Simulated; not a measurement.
# Ba: candidate structures, part 2 of 3

Aim: relax 2 candidate structures of Ba by the same steps and rank them by energy.

DFT PBE, scalar-relativistic, plane waves, PAW.

## 6. A first look at the start (candidate B)

The input, input.yaml:

```yaml
crystal:
  lattice:
    - [5.871749404, 0.0, 0.0]
    - [-2.9358747021, 5.0850841486, 0.0]
    - [0.0, 0.0, 6.6616962549]
  atoms:
    - { symbol: Ba, position: [0.2254, 0.0, 0.3333333333] }
    - { symbol: Ba, position: [0.0, 0.2254, 0.6666666667] }
    - { symbol: Ba, position: [0.7746, 0.7746, 0.0] }
basis:
  ecutwfc: 420
kpoints:
  mp_grid: { grid: [6, 6, 4] }
hamiltonian:
  xc: pbe
scf:
  occupations: { method: gaussian, width: 0.1 }
  lower_state_search: "off"
output:
  forces: true
  stress: true
  eigenvalues: true
```

What it wrote:

```text
Warning: RAYON_NUM_THREADS=1 ignored (pool sized by the plan → 1); use --threads N
Engine: dft, x86_64-unknown-linux-gnu
Pseudopotentials: kind: paw
Pseudopotential: Ba, paw, valence charge 10, recommended cutoff 420 eV (normal), Ba.paw
Functional definition: PBE
  parameter kappa = 0.804
  parameter beta = 0.06672455060314922
  exchange = pbe_x(kappa = kappa, mu = beta*pi^2/3)
  correlation = pbe_c(beta = beta)
Crystal: 3 atoms, lattice volume = 198.907 Å³
Basis set: ecut = 420 eV, 3863 PW (Γ), exchange–correlation on 80×80×90 points (8 copies of the dense FFT grid, shifted against one another)
Bands: 19, of which v1, the nominal top of the filled ones, is band 15 counted from 1 (14 counted from 0)
Symmetry: 6 space group operations
Space group: P3121 (ITA 152), of the structure as read, at distance tolerance 5.8e-5 Å
k-points: 24 of 144 (time reversal used)
Non-local potential: Ba, projectors of the file, l = 0: 3, l = 1: 2, l = 2: 2, l = 3: 2
PAW form: soft (Blöchl's): semilocal exchange-correlation on the pseudo side does not see the compensation charge
PAW one-centre angular grid: Ba, 194 points (default); XC on 64 Gauss nodes
Initial density: superposition of atomic densities (neutral atoms: chi_scale 0, normalization atom), corrected by the library's trained network
Initial wavefunctions: pseudopotential atomic-orbital guess
Functional: x = pbe(κ = 0.804, μ = 0.2195149727645171), c = pbe(β = 0.06672455060314922)
SCF iter   1: F=—  HF=-17846.268794 eV  |F-HF|=—  |Δ(HF+E_count)|=         —  Δρ=3.01e-3  dr2=2.04e-2  ethr=1.77e-3  ⟨swp⟩=10.2  Hψ=3301  notcnv=0
preconditioner: auto → Kerker (q_TF=auto, 1.991 Å⁻¹)  [metal: Δε(μ)=0.053 eV  Ē_g=1.212 eV  σ=0.100 eV  W_gap=0.29  n_scr=22 (ndim 8)  ℏωp=6.4 eV  f_vac=0.000  D(μ)=3.37/eV (n_scr^D=20)]
SCF iter   2: F=—  HF=-17846.272709 eV  |F-HF|=—  |Δ(HF+E_count)|=   3.92e-3  Δρ=1.96e-3  dr2=1.07e-2  ethr=6.79e-5  ⟨swp⟩=1.6  Hψ=680  notcnv=0
SCF iter   3: F=—  HF=-17846.275636 eV  |F-HF|=—  |Δ(HF+E_count)|=   2.93e-3  Δρ=3.88e-4  dr2=6.45e-4  ethr=3.58e-5  ⟨swp⟩=2.6  Hψ=729  notcnv=0
SCF iter   4: F=—  HF=-17846.275661 eV  |F-HF|=—  |Δ(HF+E_count)|=   2.41e-5  Δρ=7.71e-5  dr2=2.13e-5  ethr=2.15e-6  ⟨swp⟩=2.3  Hψ=628  notcnv=0
SCF iter   5: F=—  HF=-17846.275673 eV  |F-HF|=—  |Δ(HF+E_count)|=   1.27e-5  Δρ=2.71e-5  dr2=2.51e-6  ethr=7.12e-8  ⟨swp⟩=2.2  Hψ=776  notcnv=0
SCF iter   6: F=—  HF=-17846.275674 eV  |F-HF|=—  |Δ(HF+E_count)|=   9.11e-7  Δρ=5.81e-6  dr2=1.37e-7  ethr=8.38e-9  ⟨swp⟩=3.0  Hψ=780  notcnv=0
SCF iter   7: F=-17846.275674 eV  HF=-17846.275674 eV  |F-HF|=2.74e-9  |Δ(HF+E_count)|=   4.84e-8  Δρ=1.35e-6  dr2=7.01e-9  ethr=3.33e-10  ⟨swp⟩=6.7  Hψ=2336  notcnv=0
SCF 1 converged in 7 iterations: F = -17846.275674 eV  dr2 = 7.01e-9
SCF converged after 7 iterations
Free energy (F): -17846.275674 eV
Harris-Foulkes:  -17846.275674 eV  (|F-HF|=2.74e-9)
Internal energy: -17846.258780 eV  (E = F + TS)
E sigma→0 (E₀):  -17846.267227 eV
Entropy (-TS):   -0.016894 eV (-5.631 meV/atom)
Fermi energy:    5.073879 eV
--- Per-component energies (eV) ---
  E_band       = -281.030963
  E_kinetic    = 504.097613
  E_local      = -1346.341171  (includes V_loc(G=0)·N_el)
  E_nonlocal   = 171.768463
  E_hartree    = 449.829403
  E_xc         = -500.896473
  E_vxc        = -402.841956  (∫ρ·V_xc dr)
  E_paw        = -15677.735740  (= ΣΔE_a)
  E_vpaw       = -107.372025  (= ΣTr[D̂ρ^β])
  E_aug_tail   = -0.000005  (compensation charges beyond the density's cutoff)
  E_ewald      = -1446.980870
  E_smearing   = -0.016894  (= −TS)
  E_closure    = -0.000000  (closes the sum)
  Σ components = -17846.275674   (vs F -17846.275674, Δ=0.00e0)
--- Forces (eV/Å), atoms counted from 1 ---
  atom   1  Ba     1.65348103     0.00000000     0.00000000
  atom   2  Ba    -0.82674052     1.43195658    -0.00000000
  atom   3  Ba    -0.82674052    -1.43195658    -0.00000000
  max |Σ_I F_I| component: 1.11e-16 eV/Å
--- Stress (GPa, compression-positive) ---
       -0.751082       0.000000      -0.000000
        0.000000      -0.751082      -0.000000
       -0.000000      -0.000000       1.671064
  P = ⅓ Tr σ = 0.0563 GPa (0.563 kbar)
--- Band table (eV; the first three rows and the last of 24) ---
  k-point 0: bands = ["-24.2094", "-23.8097", "-23.8097", "-10.1221", "-10.1221", "-9.7774", "-9.0884", "-9.0884", "-8.9656", "-8.4719", "-8.4719", "-8.2881", "2.9809", "4.7604", "4.7604", "5.3095", "5.5442", "5.5442", "6.1927"]
  k-point 1: bands = ["-24.1746", "-23.9453", "-23.7088", "-10.2137", "-10.0116", "-9.8138", "-9.0628", "-9.0547", "-8.9682", "-8.5339", "-8.4245", "-8.3183", "3.2938", "4.6283", "4.8120", "5.2284", "5.6539", "5.6735", "6.1217"]
  k-point 2: bands = ["-24.0785", "-24.0785", "-23.6716", "-10.2506", "-9.9029", "-9.9029", "-9.0344", "-8.9957", "-8.9957", "-8.5700", "-8.3774", "-8.3774", "4.0831", "4.0831", "4.7884", "5.2800", "5.2800", "5.9461", "6.1409"]
  k-point 23: bands = ["-24.0724", "-24.0724", "-23.6833", "-10.2776", "-9.9422", "-9.9422", "-9.0241", "-8.9821", "-8.9821", "-8.6149", "-8.3365", "-8.3365", "4.8430", "5.0995", "5.1239", "5.1239", "5.9307", "5.9307", "5.9713"]
```

Wall time 7.4 s (1 thread of an x86-64 CPU, shared host); peak memory 0.44 GiB.

Read-out: pressure 0.1 GPa, largest force 1.65 eV/Å, gap on this mesh none (metal). Stress or forces are large, so a loose relaxation on a coarse mesh comes first.

## 7. Coarse relaxation (candidate B)

Changes to input.yaml since step 6:

```diff
@@ -12,3 +12,3 @@
 kpoints:
-  mp_grid: { grid: [6, 6, 4] }
+  mp_grid: { grid: [3, 3, 4] }
 hamiltonian:
@@ -22 +22,6 @@
   eigenvalues: true
+relax:
+  adjacent_minimum: "off"
+  f_tol: 0.04
+  max_steps: 70
+  cell: { stress_tol: 0.4 }
```

What it wrote:

```text
Warning: RAYON_NUM_THREADS=1 ignored (pool sized by the plan → 1); use --threads N
[... 8 set-up lines as earlier in the session ...]
Crystal: 3 atoms, lattice volume = 198.907 Å³
Basis set: ecut = 420 eV, 3863 PW (Γ), exchange–correlation on 80×80×90 points (8 copies of the dense FFT grid, shifted against one another)
Bands: 19, of which v1, the nominal top of the filled ones, is band 15 counted from 1 (14 counted from 0)
[... 2 set-up lines as earlier in the session ...]
k-points: 10 of 36 (time reversal used)
[... 6 set-up lines as earlier in the session ...]
SCF iter   1: F=—  HF=-17846.204840 eV  |F-HF|=—  |Δ(HF+E_count)|=         —  Δρ=3.27e-3  dr2=2.58e-2  ethr=1.77e-3  ⟨swp⟩=9.8  Hψ=1339  notcnv=0
preconditioner: auto → Kerker (q_TF=auto, 1.991 Å⁻¹)  [metal: Δε(μ)=0.025 eV  Ē_g=1.179 eV  σ=0.100 eV  W_gap=0.14  n_scr=22 (ndim 8)  ℏωp=6.4 eV  f_vac=0.000  D(μ)=6.24/eV (n_scr^D=52)]
SCF iter   2: F=—  HF=-17846.208943 eV  |F-HF|=—  |Δ(HF+E_count)|=   4.10e-3  Δρ=2.13e-3  dr2=1.36e-2  ethr=8.59e-5  ⟨swp⟩=1.6  Hψ=282  notcnv=0
SCF iter   3: F=—  HF=-17846.212337 eV  |F-HF|=—  |Δ(HF+E_count)|=   3.39e-3  Δρ=4.41e-4  dr2=8.57e-4  ethr=4.53e-5  ⟨swp⟩=2.8  Hψ=305  notcnv=0
SCF iter   4: F=—  HF=-17846.212375 eV  |F-HF|=—  |Δ(HF+E_count)|=   3.78e-5  Δρ=8.73e-5  dr2=2.93e-5  ethr=2.86e-6  ⟨swp⟩=2.2  Hψ=245  notcnv=0
SCF iter   5: F=—  HF=-17846.212389 eV  |F-HF|=—  |Δ(HF+E_count)|=   1.45e-5  Δρ=2.80e-5  dr2=2.53e-6  ethr=9.76e-8  ⟨swp⟩=2.1  Hψ=325  notcnv=0
SCF iter   6: F=—  HF=-17846.212390 eV  |F-HF|=—  |Δ(HF+E_count)|=   1.20e-6  Δρ=6.45e-6  dr2=1.70e-7  ethr=8.44e-9  ⟨swp⟩=2.8  Hψ=330  notcnv=0
SCF iter   7: F=-17846.212391 eV  HF=-17846.212391 eV  |F-HF|=2.98e-9  |Δ(HF+E_count)|=   5.94e-8  Δρ=1.45e-6  dr2=8.12e-9  ethr=3.33e-10  ⟨swp⟩=6.7  Hψ=976  notcnv=0
SCF 1 converged in 7 iterations: F = -17846.212391 eV  dr2 = 8.12e-9
relax step   1: F+E_penalty+E_count = -17846.21239053 eV  Δ(F+E_penalty+E_count) = +0.000e0 eV  max|allowed force component| = 1.596e0 eV/Å  Δτ_max = 0.0000 Å  P = -0.030 GPa  Ω = 198.907 Å³  (7 SCF iters, dr2 threshold 1.00e-7 eV, accepted)
Crystal: 3 atoms, lattice volume = 189.421 Å³
Basis set: ecut = 420 eV, 3707 PW (Γ), exchange–correlation on 80×80×90 points (8 copies of the dense FFT grid, shifted against one another)
[... 2 set-up lines as earlier in the session ...]
iter 1 solved again at ethr=5.81e-4 eV; its pass at ethr=3.10e-3 eV (dr2=1.74e-1 eV) is discarded
SCF iter   1: F=—  HF=-17847.026477 eV  |F-HF|=—  |Δ(HF+E_count)|=         —  Δρ=6.24e-3  dr2=1.78e-1  ethr=5.81e-4  ⟨swp⟩=1.0  Hψ=1331  notcnv=0
preconditioner: auto → Kerker (q_TF=auto, 2.007 Å⁻¹)  [metal: Δε(μ)=0.052 eV  Ē_g=1.302 eV  σ=0.100 eV  W_gap=0.29  n_scr=22 (ndim 8)  ℏωp=6.6 eV  f_vac=0.000  D(μ)=6.18/eV (n_scr^D=52)]
SCF iter   2: F=—  HF=-17847.002727 eV  |F-HF|=—  |Δ(HF+E_count)|=   2.37e-2  Δρ=4.00e-3  dr2=8.28e-2  ethr=5.81e-4  ⟨swp⟩=1.0  Hψ=190  notcnv=0
SCF iter   3: F=—  HF=-17846.984978 eV  |F-HF|=—  |Δ(HF+E_count)|=   1.77e-2  Δρ=6.04e-4  dr2=5.90e-4  ethr=2.76e-4  ⟨swp⟩=3.9  Hψ=359  notcnv=0
SCF iter   4: F=—  HF=-17846.985222 eV  |F-HF|=—  |Δ(HF+E_count)|=   2.45e-4  Δρ=1.47e-4  dr2=1.19e-4  ethr=1.97e-6  ⟨swp⟩=2.0  Hψ=350  notcnv=0
SCF iter   5: F=—  HF=-17846.985238 eV  |F-HF|=—  |Δ(HF+E_count)|=   1.53e-5  Δρ=3.94e-5  dr2=7.37e-6  ethr=3.95e-7  ⟨swp⟩=3.0  Hψ=328  notcnv=0
SCF iter   6: F=—  HF=-17846.985237 eV  |F-HF|=—  |Δ(HF+E_count)|=   2.66e-7  Δρ=9.06e-6  dr2=3.10e-7  ethr=2.46e-8  ⟨swp⟩=2.6  Hψ=284  notcnv=0
SCF iter   7: F=-17846.985237 eV  HF=-17846.985237 eV  |F-HF|=2.31e-9  |Δ(HF+E_count)|=   6.83e-8  Δρ=1.71e-6  dr2=1.10e-8  ethr=1.00e-9  ⟨swp⟩=7.2  Hψ=1133  notcnv=0
SCF 2 converged in 7 iterations: F = -17846.985237 eV  dr2 = 1.10e-8
relax step   2: F+E_penalty+E_count = -17846.98523744 eV  Δ(F+E_penalty+E_count) = -7.728e-1 eV  max|allowed force component| = 9.899e-1 eV/Å  Δτ_max = 0.1947 Å  P = -0.295 GPa  Ω = 189.421 Å³  energy of the carried Pulay correction = +7.306e-5 eV  (7 SCF iters, dr2 threshold 3.00e-7 eV, accepted)
Crystal: 3 atoms, lattice volume = 181.529 Å³
Basis set: ecut = 420 eV, 3597 PW (Γ), exchange–correlation on 80×80×90 points (8 copies of the dense FFT grid, shifted against one another)
iter 1 solved again at ethr=2.75e-4 eV; its pass at ethr=3.10e-3 eV (dr2=8.25e-2 eV) is discarded
SCF iter   1: F=—  HF=-17847.424998 eV  |F-HF|=—  |Δ(HF+E_count)|=         —  Δρ=5.05e-3  dr2=8.48e-2  ethr=2.75e-4  ⟨swp⟩=1.0  Hψ=1330  notcnv=0
preconditioner: auto → Kerker (q_TF=auto, 2.021 Å⁻¹)  [metal: Δε(μ)=0.040 eV  Ē_g=1.357 eV  σ=0.100 eV  W_gap=0.22  n_scr=22 (ndim 8)  ℏωp=6.8 eV  f_vac=0.000  D(μ)=5.01/eV (n_scr^D=28)]
SCF iter   2: F=—  HF=-17847.416257 eV  |F-HF|=—  |Δ(HF+E_count)|=   8.74e-3  Δρ=3.16e-3  dr2=3.92e-2  ethr=2.75e-4  ⟨swp⟩=1.0  Hψ=190  notcnv=0
SCF iter   3: F=—  HF=-17847.408972 eV  |F-HF|=—  |Δ(HF+E_count)|=   7.29e-3  Δρ=4.41e-4  dr2=2.62e-4  ethr=1.31e-4  ⟨swp⟩=2.4  Hψ=271  notcnv=0
SCF iter   4: F=—  HF=-17847.409291 eV  |F-HF|=—  |Δ(HF+E_count)|=   3.19e-4  Δρ=1.18e-4  dr2=4.18e-5  ethr=8.73e-7  ⟨swp⟩=2.1  Hψ=330  notcnv=0
SCF iter   5: F=—  HF=-17847.409305 eV  |F-HF|=—  |Δ(HF+E_count)|=   1.44e-5  Δρ=2.50e-5  dr2=1.72e-6  ethr=1.39e-7  ⟨swp⟩=2.0  Hψ=315  notcnv=0
SCF iter   6: F=-17847.409306 eV  HF=-17847.409306 eV  |F-HF|=3.41e-8  |Δ(HF+E_count)|=   2.84e-7  Δρ=6.63e-6  dr2=1.33e-7  ethr=1.00e-9  ⟨swp⟩=9.2  Hψ=1254  notcnv=0
SCF 3 converged in 6 iterations: F = -17847.409306 eV  dr2 = 1.33e-7
relax step   3: F+E_penalty+E_count = -17847.40930580 eV  Δ(F+E_penalty+E_count) = -4.241e-1 eV  max|allowed force component| = 4.762e-1 eV/Å  Δτ_max = 0.1949 Å  P = -0.061 GPa  Ω = 181.529 Å³  energy of the carried Pulay correction = +1.366e-4 eV  (6 SCF iters, dr2 threshold 3.00e-7 eV, accepted)
[... from here on, the SCF cycles and remarks between the steps are left out ...]
relax step   4: F+E_penalty+E_count = -17847.59853834 eV  Δ(F+E_penalty+E_count) = -1.892e-1 eV  max|allowed force component| = 1.306e-1 eV/Å  Δτ_max = 0.1748 Å  P = +0.241 GPa  Ω = 178.368 Å³  energy of the carried Pulay correction = +1.628e-4 eV  (6 SCF iters, dr2 threshold 3.00e-7 eV, accepted)
relax step   5: F+E_penalty+E_count = -17847.71399971 eV  Δ(F+E_penalty+E_count) = -1.155e-1 eV  max|allowed force component| = 8.477e-2 eV/Å  Δτ_max = 0.1114 Å  P = +0.532 GPa  Ω = 178.603 Å³  energy of the carried Pulay correction = +1.609e-4 eV  (6 SCF iters, dr2 threshold 3.00e-7 eV, accepted)
relax step   6: F+E_penalty+E_count = -17847.87908735 eV  Δ(F+E_penalty+E_count) = -1.651e-1 eV  max|allowed force component| = 2.253e-1 eV/Å  Δτ_max = 0.0501 Å  P = +0.617 GPa  Ω = 181.301 Å³  energy of the carried Pulay correction = +1.385e-4 eV  (6 SCF iters, dr2 threshold 3.00e-7 eV, accepted)
relax step   7: F+E_penalty+E_count = -17848.07810329 eV  Δ(F+E_penalty+E_count) = -1.990e-1 eV  max|allowed force component| = 2.831e-1 eV/Å  Δτ_max = 0.0195 Å  P = +0.628 GPa  Ω = 182.797 Å³  energy of the carried Pulay correction = +1.262e-4 eV  (6 SCF iters, dr2 threshold 3.00e-7 eV, accepted)
relax step   8: F+E_penalty+E_count = -17848.29369853 eV  Δ(F+E_penalty+E_count) = -2.156e-1 eV  max|allowed force component| = 3.254e-1 eV/Å  Δτ_max = 0.0093 Å  P = +0.670 GPa  Ω = 182.927 Å³  energy of the carried Pulay correction = +1.252e-4 eV  (6 SCF iters, dr2 threshold 3.00e-7 eV, accepted)
relax step   9: F+E_penalty+E_count = -17848.54661663 eV  Δ(F+E_penalty+E_count) = -2.529e-1 eV  max|allowed force component| = 1.306e-1 eV/Å  Δτ_max = 0.0767 Å  P = +0.543 GPa  Ω = 183.336 Å³  energy of the carried Pulay correction = +1.218e-4 eV  (6 SCF iters, dr2 threshold 3.00e-7 eV, accepted)
relax step  10: F+E_penalty+E_count = -17848.61997159 eV  Δ(F+E_penalty+E_count) = -7.335e-2 eV  max|allowed force component| = 2.889e-2 eV/Å  Δτ_max = 0.0334 Å  P = -0.183 GPa  Ω = 194.286 Å³  energy of the carried Pulay correction = +3.515e-5 eV  (5 SCF iters, dr2 threshold 3.00e-7 eV, accepted)
Basis set: ecut = 420 eV, 3813 PW (Γ), exchange–correlation on 96×96×60 points (8 copies of the dense FFT grid, shifted against one another)
[... 1 set-up line as earlier in the session ...]
iter 1 solved again at ethr=1.54e-7 eV; its pass at ethr=3.10e-3 eV (dr2=4.63e-5 eV) is discarded
SCF iter   1: F=—  HF=-17848.636244 eV  |F-HF|=—  |Δ(HF+E_count)|=         —  Δρ=4.47e-4  dr2=5.71e-5  ethr=1.54e-7  ⟨swp⟩=3.5  Hψ=1782  notcnv=0
preconditioner: auto → Resta (q_TF=auto, 1.998 Å⁻¹)  ε∞=22.4  [insulator: Δε(μ)=0.213 eV  Ē_g=1.412 eV  σ=0.100 eV  W_gap=0.63  n_scr=26 (ndim 8)  ℏωp=6.5 eV  f_vac=0.000  D(μ)=4.83/eV (n_scr^D=32)  ε∞_Penn≈22.4]
SCF iter   2: F=—  HF=-17848.636338 eV  |F-HF|=—  |Δ(HF+E_count)|=   9.49e-5  Δρ=2.39e-4  dr2=1.64e-5  ethr=1.54e-7  ⟨swp⟩=2.0  Hψ=340  notcnv=0
SCF iter   3: F=—  HF=-17848.636384 eV  |F-HF|=—  |Δ(HF+E_count)|=   4.53e-5  Δρ=5.84e-6  dr2=6.01e-8  ethr=5.46e-8  ⟨swp⟩=2.0  Hψ=340  notcnv=0
SCF iter   4: F=—  HF=-17848.636431 eV  |F-HF|=—  |Δ(HF+E_count)|=   4.69e-5  Δρ=1.15e-6  dr2=6.29e-9  ethr=2.00e-10  ⟨swp⟩=2.5  Hψ=317  notcnv=0
SCF iter   5: F=-17848.636431 eV  HF=-17848.636431 eV  |F-HF|=1.31e-10  |Δ(HF+E_count)|=  2.73e-10  Δρ=3.25e-7  dr2=3.48e-10  ethr=6.40e-12  ⟨swp⟩=4.7  Hψ=705  notcnv=0
SCF 11 converged in 5 iterations: F = -17848.636431 eV  dr2 = 3.48e-10
relax step  11: F+E_penalty+E_count = -17848.63643076 eV  Δ(F+E_penalty+E_count) = -1.646e-2 eV  max|allowed force component| = 2.885e-2 eV/Å  Δτ_max = 0.0000 Å  P = -0.057 GPa  Ω = 194.286 Å³  stress off target by 2.73e-1 GPa  SCF on the basis re-selected at this cell (its energy is not comparable with the rows above)  (5 SCF iters)
basis re-selected at this cell: Δ(F+E_penalty+E_count) = -1.646e-2 eV, ΔP = +0.126 GPa vs the last step (what re-selecting the basis moved, of the pressure what is left beyond the Pulay correction that the steps carried, after the strain that the cell walked since its last selection, with what the two solves' SCF thresholds leave and, on support functions, any second-order correction that the steps lacked; it is no measure of the basis error at this ecutwfc). The dense FFT grid was sized anew with the basis: this SCF ran on 48×48×30 points, the steps before it on 40×40×45, so part of this shift can come from that change (see relax.cell in the input reference). This SCF's stress stands 2.73e-1 GPa from its target on what of the cell is left free (relax.cell.stress_tol is 4.00e-1 GPa) and its largest allowed force component is 2.89e-2 eV/Å (relax.f_tol is 4.00e-2 eV/Å): within both
SCF converged after 5 iterations
Free energy (F): -17848.636431 eV
Harris-Foulkes:  -17848.636431 eV  (|F-HF|=1.31e-10)
Internal energy: -17848.612291 eV  (E = F + TS)
E sigma→0 (E₀):  -17848.624361 eV
Entropy (-TS):   -0.024140 eV (-8.047 meV/atom)
Fermi energy:    5.564507 eV
--- Per-component energies (eV) ---
  E_band       = -262.172198
  E_kinetic    = 498.514413
  E_local      = -1152.160930  (includes V_loc(G=0)·N_el)
  E_nonlocal   = 171.161651
  E_hartree    = 363.911095
  E_xc         = -499.189136
  E_vxc        = -400.237799  (∫ρ·V_xc dr)
  E_paw        = -15677.431186  (= ΣΔE_a)
  E_vpaw       = -107.271470  (= ΣTr[D̂ρ^β])
  E_aug_tail   = -0.000005  (compensation charges beyond the density's cutoff)
  E_ewald      = -1553.418192
  E_smearing   = -0.024140  (= −TS)
  E_closure    = -0.000000  (closes the sum)
  Σ components = -17848.636431   (vs F -17848.636431, Δ=0.00e0)
--- Forces (eV/Å), atoms counted from 1 ---
  atom   1  Ba    -0.02885256    -0.00000000    -0.00000000
  atom   2  Ba     0.01442628    -0.02498705     0.00000000
  atom   3  Ba     0.01442628     0.02498705     0.00000000
  max |Σ_I F_I| component: 5.73e-19 eV/Å
--- Stress (GPa, compression-positive) ---
        0.050813      -0.000000       0.000000
       -0.000000       0.050813       0.000000
        0.000000      -0.000000      -0.273310
  P = ⅓ Tr σ = -0.0572 GPa (-0.572 kbar)
--- Band table (eV; the first three rows and the last of 10) ---
  k-point 0: bands = ["-23.2923", "-23.2463", "-23.2463", "-8.5569", "-8.5499", "-8.5499", "-8.5428", "-8.3338", "-8.3338", "-8.2745", "-8.2485", "-8.2485", "2.9024", "5.7531", "5.7531", "6.1460", "6.1543", "6.1543", "6.1617"]
  k-point 1: bands = ["-23.2802", "-23.2513", "-23.2334", "-8.5677", "-8.5674", "-8.4688", "-8.4682", "-8.4677", "-8.4270", "-8.4169", "-8.2735", "-8.2734", "3.5806", "5.5323", "5.5325", "6.0673", "6.1627", "6.1628", "6.8288"]
  k-point 2: bands = ["-23.2599", "-23.2599", "-23.2249", "-8.5696", "-8.5696", "-8.5606", "-8.5606", "-8.5311", "-8.3589", "-8.3539", "-8.3539", "-8.3490", "5.1002", "5.1002", "5.1278", "5.1278", "6.1893", "6.1986", "6.1986"]
  k-point 9: bands = ["-23.2490", "-23.2479", "-23.2479", "-8.6435", "-8.6415", "-8.6415", "-8.4259", "-8.4259", "-8.4249", "-8.3362", "-8.3317", "-8.3317", "5.1702", "5.1760", "5.1760", "6.1866", "6.1892", "6.1892", "6.7958"]
--- Relaxed structure (10 steps of the walk, 10 accepted, 1 SCFs on fresh bases) ---
  F+E_penalty+E_count = -17848.63643076 eV   max|allowed force component| = 2.885e-2 eV/Å   (the final SCF, on the basis selected at the relaxed cell)
  cell:  # Å, volume = 194.2856 Å³
    - [7.09340722222863, 6.974728202150711e-11, 4.421009403049295e-18]
    - [-3.546703611174718, 6.143070853803129, -5.302807676957299e-18]
    - [5.0157831604854625e-18, -4.0510604246417994e-18, 4.4586182826752685]
  atoms:
    - { symbol: Ba, position: [0.33516537405825686, -3.04096533513267e-18, 0.3333333333333333] }
    - { symbol: Ba, position: [-2.800716156014353e-17, 0.3351653740582568, 0.6666666666666666] }
    - { symbol: Ba, position: [0.6648346259417431, 0.664834625941743, -4.85884595264933e-18] }
```

Run time: 44 s. Hardware: 1 thread of an x86-64 CPU, shared host; peak memory 0.43 GiB.

Step by step:

```
step  energy from step 1 (eV/cell)  largest force component (eV/Å)  pressure (GPa)  volume (Å³)
   1                        0.0000                          1.5959           -0.03       198.91
   2                       -0.7728                          0.9899           -0.29       189.42
   3                       -1.1969                          0.4762           -0.06       181.53
   4                       -1.3861                          0.1306            0.24       178.37
   5                       -1.5016                          0.0848            0.53       178.60
   6                       -1.6667                          0.2253            0.62       181.30
   7                       -1.8657                          0.2831            0.63       182.80
   8                       -2.0813                          0.3254            0.67       182.93
   9                       -2.3342                          0.1306            0.54       183.34
  10                       -2.4076                          0.0289           -0.18       194.29
  11                       -2.4240                          0.0289           -0.06       194.29
```

Step 1 is the start. Step 11 repeats the geometry before it on a plane-wave basis chosen anew for that cell, so its energy need not be comparable with the rows above.

|  | before | after | change |
| --- | --- | --- | --- |
| a (Å) | 5.872 | 7.093 | +20.8 % |
| b (Å) | 5.872 | 7.093 | +20.8 % |
| c (Å) | 6.662 | 4.459 | -33.1 % |
| volume (Å³/atom) | 66.30 | 64.76 | -2.3 % |
| shortest distance (Å) | 3.192 | 4.346 | +36.2 % |
| space group (0.01 Å) | P3_121 | P3_121 | same |

The run keeps the 6 symmetry operations of the start, so it could not have lowered the symmetry.

[end of part 2 of 3]
